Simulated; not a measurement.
**Sc3InC: one candidate structure**

Where does Sc3InC go from the start given, CeBPt3 type (P4mm, No. 99)?

Computed with an electronic-structure code (DFT PBE, scalar-relativistic, plane waves, PAW, unless a step's input says otherwise).

2 further runs of the same task are left out: 2 set aside as unsound or not needed. Runs told in other sessions of the task aren't counted.

### 1 The structure to begin with

The structure is tetragonal, space group P4mm (No. 99). Conventional cell: a = 4.194 Å, b = 4.194 Å, c = 5.316 Å, α = 90.00°, β = 90.00°, γ = 90.00°. Around Sc (site symmetry 4mm) lie 1 C at 2.34 Å. Sc (site symmetry 2mm) has 2 C at 2.26 Å in its first shell of neighbours. In (site symmetry 4mm) is surrounded by 12 Sc at 3.03 to 3.47 Å and 4 C at 3.42 Å. C (site symmetry 4mm) is surrounded by 5 Sc at 2.26 to 2.34 Å.

Structure file:

```cif
data_structure
_symmetry_space_group_name_H-M 'P 1'
_symmetry_Int_Tables_number 1
_cell_length_a 4.1938
_cell_length_b 4.1938
_cell_length_c 5.3157
_cell_angle_alpha 90.000
_cell_angle_beta 90.000
_cell_angle_gamma 90.000
_cell_volume 93.49
loop_
_atom_site_label
_atom_site_type_symbol
_atom_site_fract_x
_atom_site_fract_y
_atom_site_fract_z
_atom_site_occupancy
Sc1 Sc 0.50000 0.50000 0.12010 1
Sc2 Sc 0.00000 0.50000 0.52090 1
Sc3 Sc 0.50000 0.00000 0.52090 1
In1 In 0.00000 0.00000 0.00000 1
C1 C 0.50000 0.50000 0.68000 1
```

### 2 Probe: one point at the start

File input.yaml:

```yaml
crystal:
  lattice:
    - [4.1938355979, 0.0, 0.0]
    - [0.0, 4.1938355979, 0.0]
    - [0.0, 0.0, 5.3156674804]
  atoms:
    - { symbol: Sc, position: [0.5, 0.5, 0.1201] }
    - { symbol: Sc, position: [0.0, 0.5, 0.5209] }
    - { symbol: Sc, position: [0.5, 0.0, 0.5209] }
    - { symbol: In, position: [0.0, 0.0, 0.0] }
    - { symbol: C, position: [0.5, 0.5, 0.68] }
basis:
  ecutwfc: 420
kpoints:
  mp_grid: { grid: [4, 4, 4] }
hamiltonian:
  xc: pbe
scf:
  occupations: { method: gaussian, width: 0.1 }
  lower_state_search: "off"
output:
  forces: true
  stress: true
  eigenvalues: true
```

On the command line:

```bash
$ dft run input.yaml --threads 1 --pin off --max-ram 2560MiB --backend cpu --events-out ev --progress --plain --runs-dir out
```

The log of the run (excerpt; [...] marks lines left out):

```text
Warning: RAYON_NUM_THREADS=1 ignored (pool sized by the plan → 1); use --threads N
[...]
Pseudopotentials: kind: paw
Pseudopotential: Sc, paw, valence charge 11, recommended cutoff 420 eV (normal), Sc.paw
Pseudopotential: In, paw, valence charge 13, recommended cutoff 420 eV (normal), In.paw
Pseudopotential: C, paw, valence charge 4, recommended cutoff 420 eV (normal), C.paw
Functional definition: PBE
[...]
Crystal: 5 atoms, lattice volume = 93.493 Å³
Basis set: ecut = 420 eV, 1805 PW (Γ), exchange–correlation on 60×60×72 points (8 copies of the dense FFT grid, shifted against one another)
Bands: 30, of which v1, the nominal top of the filled ones, is band 25 counted from 1 (24 counted from 0)
Symmetry: 8 space group operations
Space group: P4mm (ITA 99), of the structure as read, at distance tolerance 4.5e-5 Å
k-points: 18 of 64 (time reversal used)
[...]
SCF iter   1: F=—  HF=-12256.558596 eV  |F-HF|=—  |Δ(HF+E_count)|=         —  Δρ=7.48e-3  dr2=6.99e-2  ethr=1.77e-3  ⟨swp⟩=5.0  Hψ=2250  notcnv=0
[...]
SCF iter   8: F=-12256.543449 eV  HF=-12256.543449 eV  |F-HF|=1.84e-8  |Δ(HF+E_count)|=   3.66e-8  Δρ=3.84e-6  dr2=3.07e-8  ethr=2.00e-10  ⟨swp⟩=6.2  Hψ=1934  notcnv=0
[...]
SCF converged after 8 iterations
Free energy (F): -12256.543449 eV
[...]
E sigma→0 (E₀):  -12256.531890 eV
Entropy (-TS):   -0.023118 eV (-4.624 meV/atom)
Fermi energy:    11.146973 eV
[...]
--- Forces (eV/Å), atoms counted from 1 ---
  atom   1  Sc    -0.00000000     0.00000000    -2.80240778
  atom   2  Sc     0.00000000     0.00000000     1.83645270
  atom   3  Sc     0.00000000     0.00000000     1.83645270
  atom   4  In     0.00000000     0.00000000     0.92015732
  atom   5  C     -0.00000000     0.00000000    -1.79082254
[...]
--- Stress (GPa, compression-positive) ---
       10.732663       0.000000       0.000000
        0.000000      10.732663       0.000000
        0.000000       0.000000     -12.407919
  P = ⅓ Tr σ = 3.0191 GPa (30.191 kbar)
--- Band table (eV; the first three rows and the last of 18) ---
[...]
```

Wall time 4.8 s (1 thread of Arm Neoverse V1, shared host); peak memory 0.33 GiB.

From the probe: pressure 3.0 GPa, largest force 2.80 eV/Å, gap on this mesh none (metal). With stress or forces this large, a rough relaxation on a coarse mesh goes ahead of the careful one.

### 3 Rough relaxation on the coarse mesh

Edit input.yaml of step 2 so:

```diff
@@ -24 +24,6 @@
   eigenvalues: true
+relax:
+  adjacent_minimum: "off"
+  f_tol: 0.04
+  max_steps: 70
+  cell: { stress_tol: 0.4 }
```

On the command line:

```bash
$ dft run input.yaml --threads 1 --pin off --max-ram 2560MiB --backend cpu --events-out ev --progress --plain --runs-dir out
```

The log of the run:

```text
Warning: RAYON_NUM_THREADS=1 ignored (pool sized by the plan → 1); use --threads N
Engine: dft, aarch64-unknown-linux-gnu
[... 5 set-up lines as earlier in the session ...]
  parameter kappa = 0.804
  parameter beta = 0.06672455060314922
  exchange = pbe_x(kappa = kappa, mu = beta*pi^2/3)
  correlation = pbe_c(beta = beta)
Crystal: 5 atoms, lattice volume = 93.493 Å³
Basis set: ecut = 420 eV, 1805 PW (Γ), exchange–correlation on 60×60×72 points (8 copies of the dense FFT grid, shifted against one another)
Bands: 30, of which v1, the nominal top of the filled ones, is band 25 counted from 1 (24 counted from 0)
[... 2 set-up lines as earlier in the session ...]
k-points: 18 of 64 (time reversal used)
Non-local potential: Sc, projectors of the file, l = 0: 3, l = 1: 2, l = 2: 3, l = 3: 1
Non-local potential: In, projectors of the file, l = 0: 2, l = 1: 2, l = 2: 2, l = 3: 2
Non-local potential: C, projectors of the file, l = 0: 2, l = 1: 2, l = 2: 1
PAW form: soft (Blöchl's): semilocal exchange-correlation on the pseudo side does not see the compensation charge
PAW one-centre angular grid: Sc, 590 points (default); XC on 64 Gauss nodes
PAW one-centre angular grid: In, 590 points (default); XC on 64 Gauss nodes
PAW one-centre angular grid: C, 110 points (default); XC on 64 Gauss nodes
Initial density: superposition of atomic densities (neutral atoms: chi_scale 0, normalization atom), corrected by the library's trained network
Initial wavefunctions: pseudopotential atomic-orbital guess
Functional: x = pbe(κ = 0.804, μ = 0.2195149727645171), c = pbe(β = 0.06672455060314922)
SCF iter   1: F=—  HF=-12256.558596 eV  |F-HF|=—  |Δ(HF+E_count)|=         —  Δρ=7.48e-3  dr2=6.99e-2  ethr=1.77e-3  ⟨swp⟩=5.0  Hψ=2250  notcnv=0
preconditioner: auto → Kerker (q_TF=auto, 2.458 Å⁻¹)  [metal: Δε(μ)=0.035 eV  Ē_g=8.472 eV  σ=0.100 eV  W_gap=0.20  n_scr=28 (ndim 8)  ℏωp=19.6 eV  f_vac=0.000  D(μ)=4.33/eV (n_scr^D=36)]
SCF iter   2: F=—  HF=-12256.547170 eV  |F-HF|=—  |Δ(HF+E_count)|=   1.14e-2  Δρ=3.81e-3  dr2=1.71e-2  ethr=1.40e-4  ⟨swp⟩=2.0  Hψ=774  notcnv=0
SCF iter   3: F=—  HF=-12256.544454 eV  |F-HF|=—  |Δ(HF+E_count)|=   2.72e-3  Δρ=1.66e-3  dr2=4.57e-3  ethr=3.43e-5  ⟨swp⟩=2.0  Hψ=617  notcnv=0
SCF iter   4: F=—  HF=-12256.543618 eV  |F-HF|=—  |Δ(HF+E_count)|=   8.35e-4  Δρ=4.12e-4  dr2=1.87e-4  ethr=9.14e-6  ⟨swp⟩=2.0  Hψ=666  notcnv=0  defer=2
SCF iter   5: F=—  HF=-12256.543590 eV  |F-HF|=—  |Δ(HF+E_count)|=   2.86e-5  Δρ=9.71e-5  dr2=1.34e-5  ethr=3.74e-7  ⟨swp⟩=2.0  Hψ=765  notcnv=0  defer=2
SCF iter   6: F=—  HF=-12256.543449 eV  |F-HF|=—  |Δ(HF+E_count)|=   1.40e-4  Δρ=5.08e-5  dr2=5.13e-6  ethr=2.68e-8  ⟨swp⟩=2.0  Hψ=654  notcnv=0  defer=2
SCF iter   7: F=—  HF=-12256.543449 eV  |F-HF|=—  |Δ(HF+E_count)|=   4.89e-7  Δρ=1.49e-5  dr2=3.48e-7  ethr=1.03e-8  ⟨swp⟩=2.0  Hψ=637  notcnv=0  defer=2
SCF iter   8: F=-12256.543449 eV  HF=-12256.543449 eV  |F-HF|=1.84e-8  |Δ(HF+E_count)|=   3.67e-8  Δρ=3.84e-6  dr2=3.07e-8  ethr=2.00e-10  ⟨swp⟩=6.2  Hψ=1933  notcnv=0
SCF 1 converged in 8 iterations: F = -12256.543449 eV  dr2 = 3.07e-8
relax step   1: F+E_penalty+E_count = -12256.54344883 eV  Δ(F+E_penalty+E_count) = +0.000e0 eV  max|allowed force component| = 2.802e0 eV/Å  Δτ_max = 0.0000 Å  P = +3.019 GPa  Ω = 93.493 Å³  (8 SCF iters, dr2 threshold 1.00e-7 eV, accepted)
Crystal: 5 atoms, lattice volume = 96.699 Å³
Basis set: ecut = 420 eV, 1897 PW (Γ), exchange–correlation on 60×60×72 points (8 copies of the dense FFT grid, shifted against one another)
Initial density: handed on by an earlier stage of this run
Initial wavefunctions: those handed on with the density
iter 1 solved again at ethr=2.63e-3 eV; its pass at ethr=3.10e-3 eV (dr2=1.32e0 eV) is discarded
SCF iter   1: F=—  HF=-12258.360840 eV  |F-HF|=—  |Δ(HF+E_count)|=         —  Δρ=2.25e-2  dr2=1.32e0  ethr=2.63e-3  ⟨swp⟩=1.0  Hψ=3168  notcnv=0
preconditioner: auto → Kerker (q_TF=auto, 2.444 Å⁻¹)  [metal: Δε(μ)=0.056 eV  Ē_g=8.793 eV  σ=0.100 eV  W_gap=0.30  n_scr=28 (ndim 8)  ℏωp=19.3 eV  f_vac=0.000  D(μ)=2.06/eV (n_scr^D=14)]
SCF iter   2: F=—  HF=-12258.170349 eV  |F-HF|=—  |Δ(HF+E_count)|=   1.90e-1  Δρ=9.42e-3  dr2=2.76e-1  ethr=2.63e-3  ⟨swp⟩=2.1  Hψ=775  notcnv=0
SCF iter   3: F=—  HF=-12258.120278 eV  |F-HF|=—  |Δ(HF+E_count)|=   5.01e-2  Δρ=4.42e-3  dr2=7.81e-2  ethr=5.52e-4  ⟨swp⟩=2.0  Hψ=741  notcnv=0  defer=5
SCF iter   4: F=—  HF=-12258.103208 eV  |F-HF|=—  |Δ(HF+E_count)|=   1.71e-2  Δρ=1.04e-3  dr2=1.52e-3  ethr=1.56e-4  ⟨swp⟩=2.0  Hψ=689  notcnv=0  defer=5
SCF iter   5: F=—  HF=-12258.103093 eV  |F-HF|=—  |Δ(HF+E_count)|=   1.15e-4  Δρ=5.08e-4  dr2=3.46e-4  ethr=3.04e-6  ⟨swp⟩=2.0  Hψ=663  notcnv=0  defer=5
SCF iter   6: F=—  HF=-12258.102995 eV  |F-HF|=—  |Δ(HF+E_count)|=   9.83e-5  Δρ=1.52e-4  dr2=3.88e-5  ethr=6.92e-7  ⟨swp⟩=2.0  Hψ=634  notcnv=0  defer=6
SCF iter   7: F=—  HF=-12258.102991 eV  |F-HF|=—  |Δ(HF+E_count)|=   3.55e-6  Δρ=3.91e-5  dr2=1.99e-6  ethr=7.76e-8  ⟨swp⟩=2.0  Hψ=647  notcnv=0  defer=6
SCF iter   8: F=-12258.102991 eV  HF=-12258.102991 eV  |F-HF|=6.86e-8  |Δ(HF+E_count)|=   2.70e-8  Δρ=8.96e-6  dr2=1.34e-7  ethr=1.00e-9  ⟨swp⟩=7.3  Hψ=2181  notcnv=0
the search or the solves at the SCF's close seem to have found levels that the self-consistency loop had missed (the run counts 1). By its estimate they hold under 1e-12 electrons; where the run keeps them, the occupations were computed again with them
SCF 2 converged in 8 iterations: F = -12258.102991 eV  dr2 = 1.34e-7
relax step   2: F+E_penalty+E_count = -12258.10299140 eV  Δ(F+E_penalty+E_count) = -1.560e0 eV  max|allowed force component| = 1.638e0 eV/Å  Δτ_max = 0.1983 Å  P = +0.021 GPa  Ω = 96.699 Å³  energy of the carried Pulay correction = -1.611e-3 eV  (8 SCF iters, dr2 threshold 5.00e-7 eV, accepted)
Crystal: 5 atoms, lattice volume = 95.770 Å³
Basis set: ecut = 420 eV, 1905 PW (Γ), exchange–correlation on 60×60×72 points (8 copies of the dense FFT grid, shifted against one another)
iter 1 solved again at ethr=5.15e-4 eV; its pass at ethr=3.10e-3 eV (dr2=2.58e-1 eV) is discarded
SCF iter   1: F=—  HF=-12259.036933 eV  |F-HF|=—  |Δ(HF+E_count)|=         —  Δρ=1.30e-2  dr2=2.59e-1  ethr=5.15e-4  ⟨swp⟩=1.0  Hψ=3211  notcnv=0
preconditioner: auto → Kerker (q_TF=auto, 2.448 Å⁻¹)  [metal: Δε(μ)=0.077 eV  Ē_g=8.683 eV  σ=0.100 eV  W_gap=0.41  n_scr=26 (ndim 8)  ℏωp=19.3 eV  f_vac=0.000  D(μ)=1.14/eV (n_scr^D=6)]
SCF iter   2: F=—  HF=-12258.995714 eV  |F-HF|=—  |Δ(HF+E_count)|=   4.12e-2  Δρ=5.71e-3  dr2=4.84e-2  ethr=5.15e-4  ⟨swp⟩=2.0  Hψ=773  notcnv=0
SCF iter   3: F=—  HF=-12258.988181 eV  |F-HF|=—  |Δ(HF+E_count)|=   7.53e-3  Δρ=2.43e-3  dr2=1.06e-2  ethr=9.68e-5  ⟨swp⟩=1.9  Hψ=668  notcnv=0
SCF iter   4: F=—  HF=-12258.986088 eV  |F-HF|=—  |Δ(HF+E_count)|=   2.09e-3  Δρ=4.32e-4  dr2=2.30e-4  ethr=2.13e-5  ⟨swp⟩=2.1  Hψ=685  notcnv=0
SCF iter   5: F=—  HF=-12258.986014 eV  |F-HF|=—  |Δ(HF+E_count)|=   7.41e-5  Δρ=1.47e-4  dr2=2.23e-5  ethr=4.61e-7  ⟨swp⟩=2.0  Hψ=712  notcnv=0
SCF iter   6: F=—  HF=-12258.986013 eV  |F-HF|=—  |Δ(HF+E_count)|=   1.25e-6  Δρ=5.91e-5  dr2=5.76e-6  ethr=4.47e-8  ⟨swp⟩=3.0  Hψ=1014  notcnv=0
SCF iter   7: F=-12258.986012 eV  HF=-12258.986012 eV  |F-HF|=2.23e-7  |Δ(HF+E_count)|=   6.72e-7  Δρ=1.88e-5  dr2=4.54e-7  ethr=1.00e-9  ⟨swp⟩=4.1  Hψ=2248  notcnv=0
SCF 3 converged in 7 iterations: F = -12258.986012 eV  dr2 = 4.54e-7
relax step   3: F+E_penalty+E_count = -12258.98601194 eV  Δ(F+E_penalty+E_count) = -8.830e-1 eV  max|allowed force component| = 1.572e0 eV/Å  Δτ_max = 0.1420 Å  P = +0.318 GPa  Ω = 95.770 Å³  energy of the carried Pulay correction = -1.150e-3 eV  (7 SCF iters, dr2 threshold 5.00e-7 eV, accepted)
[... 12 lines left out ...]
relax step   4: F+E_penalty+E_count = -12259.42000803 eV  Δ(F+E_penalty+E_count) = -4.340e-1 eV  max|allowed force component| = 1.417e0 eV/Å  Δτ_max = 0.1319 Å  P = +1.079 GPa  Ω = 93.971 Å³  energy of the carried Pulay correction = -2.435e-4 eV  (7 SCF iters, dr2 threshold 5.00e-7 eV, accepted)
[... 13 lines left out ...]
relax step   5: F+E_penalty+E_count = -12259.52194534 eV  Δ(F+E_penalty+E_count) = -1.019e-1 eV  max|allowed force component| = 1.541e-1 eV/Å  Δτ_max = 0.1969 Å  P = +1.372 GPa  Ω = 93.276 Å³  energy of the carried Pulay correction = +1.111e-4 eV  (8 SCF iters, dr2 threshold 5.00e-7 eV, accepted)
[... 11 lines left out ...]
relax step   6: F+E_penalty+E_count = -12259.60168235 eV  Δ(F+E_penalty+E_count) = -7.974e-2 eV  max|allowed force component| = 4.828e-3 eV/Å  Δτ_max = 0.0315 Å  P = +0.142 GPa  Ω = 94.191 Å³  energy of the carried Pulay correction = -3.551e-4 eV  (7 SCF iters, dr2 threshold 5.00e-7 eV, accepted)
[... 8 lines left out ...]
relax step   7: F+E_penalty+E_count = -12259.60199616 eV  Δ(F+E_penalty+E_count) = -3.138e-4 eV  max|allowed force component| = 6.492e-4 eV/Å  Δτ_max = 0.0012 Å  P = +0.006 GPa  Ω = 94.320 Å³  energy of the carried Pulay correction = -4.209e-4 eV  (4 SCF iters, dr2 threshold 5.00e-7 eV, accepted)
Basis set: ecut = 420 eV, 1839 PW (Γ), exchange–correlation on 64×64×64 points (8 copies of the dense FFT grid, shifted against one another)
Initial wavefunctions: pseudopotential atomic-orbital guess (no wavefunctions were taken with the density)
iter 1 solved again at ethr=4.41e-8 eV; its pass at ethr=3.10e-3 eV (dr2=2.20e-5 eV) is discarded
SCF iter   1: F=—  HF=-12259.609246 eV  |F-HF|=—  |Δ(HF+E_count)|=         —  Δρ=3.67e-4  dr2=2.61e-5  ethr=4.41e-8  ⟨swp⟩=3.3  Hψ=3504  notcnv=0
preconditioner: auto → Resta (q_TF=auto, 2.454 Å⁻¹)  ε∞=6.1  [insulator: Δε(μ)=0.282 eV  Ē_g=8.629 eV  σ=0.100 eV  W_gap=0.80  n_scr=26 (ndim 8)  ℏωp=19.5 eV  f_vac=0.000  D(μ)=0.75/eV (n_scr^D=0)  ε∞_Penn≈6.1]
SCF iter   2: F=—  HF=-12259.609245 eV  |F-HF|=—  |Δ(HF+E_count)|=   1.83e-6  Δρ=1.87e-4  dr2=4.63e-6  ethr=4.41e-8  ⟨swp⟩=2.0  Hψ=659  notcnv=0
SCF iter   3: F=—  HF=-12259.609257 eV  |F-HF|=—  |Δ(HF+E_count)|=   1.26e-5  Δρ=7.65e-5  dr2=7.06e-7  ethr=9.26e-9  ⟨swp⟩=2.0  Hψ=658  notcnv=0
SCF iter   4: F=—  HF=-12259.609260 eV  |F-HF|=—  |Δ(HF+E_count)|=   3.09e-6  Δρ=3.18e-6  dr2=5.36e-9  ethr=1.41e-9  ⟨swp⟩=2.0  Hψ=676  notcnv=0
SCF iter   5: F=-12259.609260 eV  HF=-12259.609260 eV  |F-HF|=1.73e-9  |Δ(HF+E_count)|=   1.03e-9  Δρ=1.29e-6  dr2=2.40e-9  ethr=6.40e-12  ⟨swp⟩=4.8  Hψ=1815  notcnv=0
SCF 8 converged in 5 iterations: F = -12259.609260 eV  dr2 = 2.40e-9
relax step   8: F+E_penalty+E_count = -12259.60926026 eV  Δ(F+E_penalty+E_count) = -7.264e-3 eV  max|allowed force component| = 6.584e-4 eV/Å  Δτ_max = 0.0000 Å  P = +0.071 GPa  Ω = 94.320 Å³  stress off target by 1.16e-1 GPa  SCF on the basis re-selected at this cell (its energy is not comparable with the rows above)  (5 SCF iters)
basis re-selected at this cell: Δ(F+E_penalty+E_count) = -7.264e-3 eV, ΔP = +0.064 GPa vs the last step (what re-selecting the basis moved, of the pressure what is left beyond the Pulay correction that the steps carried, after the strain that the cell walked since its last selection, with what the two solves' SCF thresholds leave and, on support functions, any second-order correction that the steps lacked; it is no measure of the basis error at this ecutwfc). The dense FFT grid was sized anew with the basis: this SCF ran on 32×32×32 points, the steps before it on 30×30×36, so part of this shift can come from that change (see relax.cell in the input reference). This SCF's stress stands 1.16e-1 GPa from its target on what of the cell is left free (relax.cell.stress_tol is 4.00e-1 GPa) and its largest allowed force component is 6.58e-4 eV/Å (relax.f_tol is 4.00e-2 eV/Å): within both
SCF converged after 5 iterations
Free energy (F): -12259.609260 eV
Harris-Foulkes:  -12259.609260 eV  (|F-HF|=1.73e-9)
Internal energy: -12259.605522 eV  (E = F + TS)
E sigma→0 (E₀):  -12259.607391 eV
Entropy (-TS):   -0.003739 eV (-0.748 meV/atom)
Fermi energy:    10.715653 eV
--- Per-component energies (eV) ---
  E_band       = -443.921340
  E_kinetic    = 1117.160080
  E_local      = -3458.175110  (includes V_loc(G=0)·N_el)
  E_nonlocal   = 637.082409
  E_hartree    = 1232.909180
  E_xc         = -579.755331
  E_vxc        = -550.979716  (∫ρ·V_xc dr)
  E_paw        = -7118.144457  (= ΣΔE_a)
  E_vpaw       = -654.827772  (= ΣTr[D̂ρ^β])
  E_aug_tail   = 0.000063  (compensation charges beyond the density's cutoff)
  E_ewald      = -4090.682355
  E_smearing   = -0.003739  (= −TS)
  E_closure    = -0.000000  (closes the sum)
  Σ components = -12259.609260   (vs F -12259.609260, Δ=0.00e0)
--- Forces (eV/Å), atoms counted from 1 ---
  atom   1  Sc     0.00000000     0.00000000    -0.00021355
  atom   2  Sc     0.00000000     0.00000000    -0.00042463
  atom   3  Sc     0.00000000     0.00000000    -0.00042463
  atom   4  In    -0.00000000    -0.00000000     0.00065847
  atom   5  C     -0.00000000    -0.00000000     0.00040481
  max |Σ_I F_I| component: 4.66e-7 eV/Å
--- Stress (GPa, compression-positive) ---
        0.115732       0.000000      -0.000000
        0.000000       0.115732      -0.000000
       -0.000000      -0.000000      -0.018931
  P = ⅓ Tr σ = 0.0708 GPa (0.708 kbar)
--- Band table (eV; the first three rows and the last of 18) ---
  k-point 0: bands = ["-38.4653", "-38.3917", "-38.3895", "-17.2396", "-17.2396", "-17.2394", "-17.0907", "-17.0907", "-17.0892", "-16.8755", "-16.8734", "-16.8734", "-2.8128", "-2.8127", "-2.8091", "-2.8089", "-2.8089", "0.5505", "4.4827", "9.6082", "9.6155", "9.6155", "10.3944", "10.3970", "10.7759", "10.7759", "10.7769", "13.1727", "13.1781", "13.1781"]
  k-point 1: bands = ["-38.4556", "-38.4013", "-38.3894", "-17.2147", "-17.2147", "-17.2050", "-17.1001", "-17.1001", "-17.0923", "-16.9219", "-16.8898", "-16.8898", "-2.8082", "-2.8078", "-2.8053", "-2.8053", "-2.7970", "0.8346", "4.7415", "8.4371", "9.4501", "9.4501", "9.8739", "10.4934", "10.4934", "10.8216", "10.9179", "12.2248", "13.0387", "13.0387"]
  k-point 2: bands = ["-38.4394", "-38.4175", "-38.3893", "-17.1787", "-17.1787", "-17.1534", "-17.1195", "-17.1195", "-17.0954", "-16.9855", "-16.9071", "-16.9071", "-2.8073", "-2.8029", "-2.8017", "-2.8017", "-2.7811", "1.1703", "4.9920", "7.9731", "8.5328", "9.3106", "9.3106", "10.2473", "10.2473", "11.0962", "11.4759", "12.4091", "12.7807", "13.2897"]
  k-point 17: bands = ["-38.4171", "-38.4140", "-38.4140", "-17.3177", "-17.2547", "-17.2547", "-17.2541", "-16.9900", "-16.9900", "-16.9885", "-16.8091", "-16.8062", "-2.8219", "-2.8217", "-2.8217", "-2.7668", "-2.7665", "2.3968", "5.9261", "7.1699", "7.1706", "7.1706", "9.7781", "9.7781", "9.7792", "12.1233", "12.1233", "12.1298", "12.3991", "12.3991"]
--- Relaxed structure (7 steps of the walk, 7 accepted, 1 SCFs on fresh bases) ---
  F+E_penalty+E_count = -12259.60926026 eV   max|allowed force component| = 6.584e-4 eV/Å   (the final SCF, on the basis selected at the relaxed cell)
  cell:  # Å, volume = 94.3203 Å³
    - [4.5508289781675835, -2.1355328854655733e-33, -9.076014763228688e-33]
    - [-2.1355328854655733e-33, 4.5508289781675835, 0.0]
    - [-1.1503807291035213e-32, 0.0, 4.554324502597398]
  atoms:
    - { symbol: Sc, position: [0.49999999999999994, 0.49999999999999994, 0.06838724169617283] }
    - { symbol: Sc, position: [1.251398386022373e-34, 0.49999999999999994, 0.5683918034141213] }
    - { symbol: Sc, position: [0.49999999999999994, 4.276423536147513e-50, 0.5683918034141213] }
    - { symbol: In, position: [-6.429202717179155e-35, -1.6472184286297693e-83, 0.0683548279028257] }
    - { symbol: C, position: [0.49999999999999994, 0.49999999999999994, 0.5683743235727591] }
```

Wall time 46 s (1 thread of Arm Neoverse V1, shared host); peak memory 0.35 GiB.

The steps of the relaxation:

| step | E - E(step 1) (eV/cell) | largest force component (eV/Å) | pressure (GPa) | volume (Å³) |
| --- | --- | --- | --- | --- |
| 1 | 0.0000 | 2.8024 | 3.02 | 93.49 |
| 2 | -1.5595 | 1.6377 | 0.02 | 96.70 |
| 3 | -2.4426 | 1.5717 | 0.32 | 95.77 |
| 4 | -2.8766 | 1.4168 | 1.08 | 93.97 |
| 5 | -2.9785 | 0.1541 | 1.37 | 93.28 |
| 6 | -3.0582 | 0.0048 | 0.14 | 94.19 |
| 7 | -3.0585 | 0.0006 | 0.01 | 94.32 |
| 8 | -3.0658 | 0.0007 | 0.07 | 94.32 |

Step 1 is the start. Step 8 repeats the geometry before it on a plane-wave basis chosen anew for that cell, so its energy need not be comparable with the rows above.

|  | before | after | change |
| --- | --- | --- | --- |
| a (Å) | 4.194 | 4.551 | +8.5 % |
| b (Å) | 4.194 | 4.551 | +8.5 % |
| c (Å) | 5.316 | 4.554 | -14.3 % |
| volume (Å³/atom) | 18.70 | 18.86 | +0.9 % |
| shortest distance (Å) | 2.261 | 2.275 | +0.6 % |
| space group (0.01 Å) | P4mm | Pm-3m | changed |

(Part 1 of 2 ends here.)
